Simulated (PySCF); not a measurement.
**[Er(Cp)2]+: forces at shaken geometries**

Aim: move all atoms of relaxed [Er(Cp)2]+ at random and read energies and forces. The species was built from a template and needn't be a known compound.

Method: PBE, Er lcecp-1-SVP with ECP57, C def2-SVP, H def2-SVP; scalar-relativistic core potentials, no spin–orbit coupling; program: PySCF 2.14.0.

2 further runs of the same task are left out: 2 for a known fault of the program.

## 1. Starting geometry

21 atoms, charge 1, spin multiplicity 1.

Bond lengths: Er1–C2 2.591 Å, Er1–C3 2.582 Å, Er1–C4 2.563 Å, Er1–C5 2.562 Å, Er1–C6 2.583 Å, Er1–C12 2.569 Å, Er1–C13 2.569 Å, Er1–C14 2.586 Å, Er1–C15 2.588 Å, Er1–C16 2.575 Å, C2–C3 1.431 Å, C2–C6 1.430 Å, C2–H7 1.100 Å, C3–C4 1.428 Å, C3–H8 1.100 Å, C4–C5 1.432 Å, C4–H9 1.098 Å, C5–C6 1.429 Å and more. Angles: C2–Er1–C3 32.1°, C2–Er1–C4 53.4°, C2–Er1–C5 53.4°, C2–Er1–C6 32.1°, C2–Er1–C12 137.8°, C2–Er1–C13 141.1°, C2–Er1–C14 156.8°, C2–Er1–C15 165.5°, C2–Er1–C16 149.1°, C3–Er1–C4 32.2°, C3–Er1–C5 53.5°, C3–Er1–C6 53.2°, C3–Er1–C12 114.3°, C3–Er1–C13 109.0°, C3–Er1–C14 131.4°, C3–Er1–C15 162.1°, C3–Er1–C16 143.0°, C4–Er1–C5 32.5° and more.

Geometry (Å):

```
Er    0.0842    0.6600    0.0001
C    -0.0275    0.9853    2.5683
C    -1.1768    0.2128    2.2083
C    -0.7270   -1.0535    1.7252
C     0.7037   -1.0673    1.7880
C     1.1331    0.1901    2.3138
H    -0.0381    1.9864    3.0230
H    -2.2258    0.5215    2.3264
H    -1.3671   -1.8891    1.4114
H     1.3522   -1.9167    1.5330
H     2.1729    0.4783    2.5275
C    -0.0037   -1.2827   -1.6781
C    -1.1679   -0.4899   -1.9254
C    -0.7401    0.7714   -2.4481
C     0.6870    0.7615   -2.5145
C     1.1424   -0.5082   -2.0361
H     0.0056   -2.3206   -1.3201
H    -2.2092   -0.8170   -1.7952
H    -1.3964    1.5863   -2.7873
H     1.3200    1.5657   -2.9171
H     2.1867   -0.8508   -2.0032
```

Formal oxidation states: Er +3. Ligands: Cp is cyclopentadienyl. Each metal's 11 4f electrons lie in its core potential, so multiplicities, spins and levels count the valence alone. An earlier session relaxed this geometry at PBE, Er lcecp-1-SVP with ECP57, C def2-SVP, H def2-SVP (singlet, point group C1).

Its energy there is -424.397203 Eh.

## 2. Atoms moved at random, σ = 0.03 Å

Contents of run.py (the lines that set the calculation):

```python
mol = gto.M(atom='''
Er     0.07299     0.65095    -0.02930
C     -0.02981     0.92209     2.53863
C     -1.19334     0.18382     2.24528
C     -0.73197    -1.03453     1.77840
C      0.68034    -1.07513     1.75495
C      1.13983     0.19610     2.32377
H      0.01222     2.01343     2.99209
H     -2.24624     0.55000     2.33414
H     -1.31895    -1.86131     1.39443
H      1.33034    -1.91476     1.52753
H      2.16938     0.47693     2.52553
C      0.03906    -1.23502    -1.70119
C     -1.12091    -0.48773    -1.92213
C     -0.76095     0.74412    -2.40794
C      0.68890     0.77921    -2.48336
C      1.10614    -0.54436    -2.03929
H      0.01931    -2.35253    -1.30738
H     -2.22588    -0.86613    -1.77924
H     -1.40536     1.62791    -2.81506
H      1.32757     1.56905    -2.93673
H      2.15543    -0.81864    -1.99312''',
    basis={'Er': 'lcecp-1-SVP', 'C': 'def2-SVP', 'H': 'def2-SVP'},
    ecp={'Er': 'lcecp-1-SVP'},
    charge=1, spin=0)
mf = dft.RKS(mol, xc='PBE')
mf.grids.atom_grid = (50, 194)  # f atoms: unpruned, at least (60, 302)
mf = mf.density_fit()  # fitting sets: Er AutoAux, C def2-universal-JKFIT, H def2-universal-JKFIT
mf.conv_tol = 1e-08; mf.max_cycle = 55
mf.kernel(dm0)  # dm0: the density of the relaxed state
```

Started as:

```console
$ OMP_NUM_THREADS=4 python run.py
```

## 3. Atoms moved at random, σ = 0.06 Å

Contents of run.py (the lines that set the calculation):

```python
mol = gto.M(atom='''
Er     0.14406     0.72231    -0.02987
C      0.02375     0.94426     2.56254
C     -1.20881     0.22456     2.12846
C     -0.61679    -0.93257     1.66118
C      0.67710    -1.04692     1.69984
C      1.18100     0.10900     2.22813
H     -0.01445     2.04198     3.08182
H     -2.19873     0.54396     2.46053
H     -1.43022    -1.85271     1.37030
H      1.40596    -1.94362     1.47690
H      2.09520     0.50883     2.51212
C      0.04377    -1.33099    -1.60504
C     -1.22538    -0.57725    -1.95746
C     -0.72390     0.78130    -2.44979
C      0.63379     0.65590    -2.43547
C      1.14685    -0.62937    -1.98757
H      0.01898    -2.27297    -1.22651
H     -2.24380    -0.89032    -1.65494
H     -1.49991     1.65366    -2.73811
H      1.31703     1.56777    -2.98648
H      2.18259    -0.75334    -2.11056''',
    basis={'Er': 'lcecp-1-SVP', 'C': 'def2-SVP', 'H': 'def2-SVP'},
    ecp={'Er': 'lcecp-1-SVP'},
    charge=1, spin=0)
mf = dft.RKS(mol, xc='PBE')
mf.grids.atom_grid = (50, 194)  # f atoms: unpruned, at least (60, 302)
mf = mf.density_fit()  # fitting sets: Er AutoAux, C def2-universal-JKFIT, H def2-universal-JKFIT
mf.conv_tol = 1e-08; mf.max_cycle = 55
mf.kernel(dm0)  # dm0: the density of the relaxed state
```

## 4. Atoms moved at random, σ = 0.03 Å

Contents of run.py (the lines that set the calculation):

```python
mol = gto.M(atom='''
Er     0.09645     0.62566     0.00075
C     -0.03880     0.95223     2.59753
C     -1.16129     0.26495     2.21981
C     -0.73658    -1.06791     1.74207
C      0.73017    -1.07866     1.79953
C      1.17124     0.21560     2.30636
H     -0.03458     1.99017     3.00596
H     -2.22847     0.52293     2.32414
H     -1.39649    -1.87043     1.37982
H      1.37732    -1.93804     1.56907
H      2.16771     0.49487     2.50092
C     -0.01989    -1.28504    -1.67604
C     -1.18600    -0.49006    -1.93593
C     -0.75004     0.79454    -2.47345
C      0.69290     0.79019    -2.55146
C      1.14840    -0.50783    -2.02314
H      0.00071    -2.31264    -1.32087
H     -2.18130    -0.83633    -1.79192
H     -1.43200     1.55835    -2.79410
H      1.28843     1.57908    -2.91554
H      2.20019    -0.87816    -1.96351''',
    basis={'Er': 'lcecp-1-SVP', 'C': 'def2-SVP', 'H': 'def2-SVP'},
    ecp={'Er': 'lcecp-1-SVP'},
    charge=1, spin=0)
mf = dft.RKS(mol, xc='PBE')
mf.grids.atom_grid = (50, 194)  # f atoms: unpruned, at least (60, 302)
mf = mf.density_fit()  # fitting sets: Er AutoAux, C def2-universal-JKFIT, H def2-universal-JKFIT
mf.conv_tol = 1e-08; mf.max_cycle = 55
mf.kernel(dm0)  # dm0: the density of the relaxed state
```

**Question.** What will these runs give? Wanted: for each run, σ; energy rise; harmonic estimate −½ F·u; largest force component.

**Answer**, as computed:

| σ (Å) | energy rise (eV) | harmonic estimate −½ F·u (eV) | largest force component (eV/Å) |
| --- | --- | --- | --- |
| 0.03 | 1.071 | 1.083 | 6.40 |
| 0.06 | 3.355 | 3.204 | 10.46 |
| 0.03 | 0.418 | 0.423 | 3.07 |

Every displacement raises the energy. For a harmonic well the rise equals −½ F·u; the two differ by at most 5 % here (a move with σ = 0.06 Å), from anharmonicity, the grid and the small forces left at the relaxed point. The bases are small and lack diffuse functions. Spin–orbit coupling is left out.

Run times: 4 timed runs behind this (inputs of 21 atoms) took 14 s to 5 min of wall time each, on 4 threads of Arm Neoverse V2. The hosts were shared, so the times are rough.
